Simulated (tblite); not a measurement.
**MoN2H2ClF (SMILES [NH]=[Mo](=[NH])([F])[Cl]) at GFN1-xTB**

What is the vertical singlet–triplet gap of MoN2H2ClF at GFN1-xTB? 

The results are computed with tblite 0.8.0.

7 further runs of the same task are left out: 7 set aside as unsound or not needed.

## (1) The structure to begin with

MoN2H2ClF has 7 atoms, charge 0, and is taken as a singlet. SMILES: `[NH]=[Mo](=[NH])([F])[Cl]`. The shape is that of a PBE0-D4/def2-TZVP optimisation.

Bond lengths: N1–Mo2 1.713 Å, Mo2–N3 1.713 Å, Mo2–F4 1.855 Å, Mo2–Cl5 2.270 Å, N1–H6 1.012 Å, N3–H7 1.012 Å. Angles: N1–Mo2–N3 108.6°, N1–Mo2–F4 108.7°, N1–Mo2–Cl5 107.5°, N3–Mo2–F4 108.7°, N3–Mo2–Cl5 107.5°, F4–Mo2–Cl5 115.7°, Mo2–N1–H6 152.6°, Mo2–N3–H7 152.6°.

## (2) Energy and gradient at GFN1-xTB

molecule.xyz reads:

```xyz
7

N     -1.135500     0.439800     0.806500
Mo    -0.133800    -0.011500    -0.507300
N      1.306600    -0.698100     0.115100
F     -1.016800    -1.293100    -1.517200
Cl     0.438700     1.887600    -1.610800
H     -1.323000     0.560300     1.793600
H      1.925100    -0.953100     0.874400
```

script.py reads:

```python
# GFN1-xTB energy and gradient
import json
import numpy as np
from tblite.interface import Calculator
from tblite.interface import symbols_to_numbers

symbols = list(map(str, np.loadtxt("molecule.xyz", skiprows=2, usecols=0, dtype=str, ndmin=1)))
numbers = np.array(symbols_to_numbers(symbols))
positions = np.loadtxt("molecule.xyz", skiprows=2, usecols=(1, 2, 3), ndmin=2) / 0.529177210903

xtb = Calculator("GFN1-xTB", numbers, positions, charge=0, uhf=0)
xtb.set("verbosity", 0)
xtb.set("accuracy", 0.1)
xtb.add("spin-polarization", 1.0)
wfn = xtb.singlepoint()

print(f"E(total): {wfn.get('energy'):.8f} Eh")
eps = np.atleast_2d(wfn.get("orbital-energies")) * 27.211386
occ = np.atleast_2d(wfn.get("orbital-occupations"))
filled = occ.sum(axis=0) if eps.shape[0] == 1 else occ[0]
homo = np.nonzero(filled > 0.5)[0].max()
print(f"HOMO {eps[0, homo]:.4f} eV")
if homo + 1 < eps.shape[1]:
    print(f"LUMO {eps[0, homo + 1]:.4f} eV, gap {eps[0, homo + 1] - eps[0, homo]:.4f} eV")
mu = wfn.get("dipole") * 2.541746
print(f"|mu|: {np.linalg.norm(mu):.4f} D, components " + " ".join(f"{c:.4f}" for c in mu))
q = wfn.get("charges")
g = wfn.get("gradient")
print("atom     charge      dE/dx        dE/dy        dE/dz   (Eh/bohr)")
for i, s in enumerate(symbols):
    print(f"{s:<2}{i + 1:<3} {q[i]:9.4f} {g[i, 0]:12.7f} {g[i, 1]:12.7f} {g[i, 2]:12.7f}")
print(f"gradient norm {np.linalg.norm(g):.6f} Eh/bohr")
out = {k: np.asarray(wfn.get(k)).tolist() for k in ("energy", "gradient", "charges", "dipole", "orbital-energies", "orbital-occupations")}
out.update(symbols=symbols, positions=(positions * 0.529177210903).tolist())
json.dump(out, open("results.json", "w"))
```

Run with:

```bash
$ python script.py
```

Log:

```text
E(total): -19.04209719 Eh
HOMO -11.9374 eV
LUMO -8.3761 eV, gap 3.5613 eV
|mu|: 1.6692 D, components 0.4101 -0.0968 1.6151
atom     charge      dE/dx        dE/dy        dE/dz   (Eh/bohr)
N 1     -0.6168    0.0109736   -0.0067885   -0.0215335
Mo2      1.4275    0.0141001    0.0044480    0.0427973
N 3     -0.6168   -0.0201423    0.0077062   -0.0126908
F 4     -0.4294   -0.0109792   -0.0166268   -0.0114181
Cl5     -0.2893    0.0033857    0.0095092   -0.0036887
H 6      0.2624    0.0061188   -0.0013558    0.0019020
H 7      0.2624   -0.0034566    0.0031077    0.0046317
gradient norm 0.063525 Eh/bohr
```

It took 0.37 s on 1 thread of Intel Xeon at 2.70GHz, shared host.

## (3) The triplet at the same level

xtb_job.py reads:

```python
"""GFN1-xTB energy and gradient with ASE"""
import json
import numpy as np
from ase import Atoms
from ase.units import Bohr
from tblite.ase import TBLite
from ase.units import Debye

atoms = Atoms(["N", "Mo", "N", "F", "Cl", "H", "H"], positions=Bohr * np.array([
    [-2.145784, 0.831102, 1.524064],
    [-0.252845, -0.021732, -0.958658],
    [2.469116, -1.319218, 0.217507],
    [-1.921474, -2.443605, -2.867092],
    [0.829023, 3.567047, -3.043971],
    [-2.500108, 1.058814, 3.389413],
    [3.637912, -1.801098, 1.652377],
]))
start = atoms.get_positions()

atoms.calc = TBLite(
    method="GFN1-xTB",
    multiplicity=3,
    accuracy=0.1,
    spin_polarization=1.0,
)
print(f"E: {atoms.get_potential_energy():.6f} eV")
print(f"Dipole: {np.linalg.norm(atoms.get_dipole_moment()) / Debye:.4f} D")
for a, q in zip(atoms, atoms.get_charges()):
    print(f"{a.symbol}{a.index + 1} {q:+.4f}")
print("Forces (eV/angstrom):")
for a, F in zip(atoms, atoms.get_forces()):
    print(f"{a.symbol:<2} {F[0]:11.6f} {F[1]:11.6f} {F[2]:11.6f}")
json.dump(dict(energy=atoms.get_potential_energy(), forces=atoms.get_forces().tolist(), dipole=atoms.get_dipole_moment().tolist(), charges=atoms.get_charges().tolist(),
               symbols=atoms.get_chemical_symbols(), start=start.tolist(), final=atoms.positions.tolist()), open("results.json", "w"))
```

Run with:

```bash
$ python xtb_job.py
```

Log:

```text
------------------------------------------------------------
  cycle        total energy    energy error   density error
------------------------------------------------------------
      1     -18.50021638999  -1.8627354E+01   7.1602645E-01
      2     -18.85943685379  -3.5922046E-01   2.7894116E-01
      3     -18.90338378542  -4.3946932E-02   1.8283080E-01
      4     -18.90972003108  -6.3362457E-03   6.1040401E-02
      5     -18.91339803658  -3.6780055E-03   1.3902357E-02
      6     -18.91285392786   5.4410872E-04   1.5906316E-02
      7     -18.91347563182  -6.2170397E-04   7.0763987E-03
      8     -18.91353874485  -6.3113022E-05   3.8224011E-03
      9     -18.91354298907  -4.2442273E-06   2.3015261E-03
     10     -18.91354813467  -5.1456001E-06   8.6853509E-04
     11     -18.91354848150  -3.4682443E-07   1.4510491E-04
     12     -18.91354853952  -5.8019744E-08   3.2458853E-05
     13     -18.91354854008  -5.6370908E-10   6.5912758E-06
     14     -18.91354854010  -1.9049651E-11   7.2136393E-07
------------------------------------------------------------

 total:                                   0.019 sec
E: -514.663870 eV
Dipole: 4.2949 D
N1 -0.5320
Mo2 +1.2495
N3 -0.5319
F4 -0.4328
Cl5 -0.2816
H6 +0.2644
H7 +0.2644
Forces (eV/angstrom):
N    -1.458222    0.700946    2.555333
Mo   -0.611690    0.093120   -2.328624
N     2.405127   -1.099214    1.459912
F    -0.225934   -0.069247   -0.683972
Cl   -0.002681    0.408466   -0.681490
H    -0.431508    0.159188   -0.053137
H     0.324908   -0.193258   -0.268021
```

It took 0.4 s on 1 thread of Intel Xeon at 2.70GHz, shared host.

## (4) Summary of results

At GFN1-xTB:

| quantity | value |
| --- | --- |
| singlet: total energy | -19.04210 Eh |
| singlet: dipole moment | 1.67 D |
| singlet: HOMO energy | -11.94 eV |
| singlet: LUMO energy | -8.38 eV |
| singlet: HOMO–LUMO gap | 3.56 eV |
| singlet: largest force on an atom | 2.328 eV/Å |
| triplet: total energy | -18.91355 Eh |
| triplet: dipole moment | 4.29 D |
| triplet: largest force on an atom | 3.024 eV/Å |
| vertical energy of the triplet above the singlet | 3.498 eV |

In words: At this shape the triplet lies 3.50 eV (338 kJ/mol) above the singlet. The largest force (singlet) is 2.33 eV/Å: the shape isn't a stationary point for this species at this level. Mulliken charges (singlet) run from -0.62 on N1 to +1.43 on Mo2. Mulliken charges (triplet) run from -0.53 on N1 to +1.25 on Mo2.
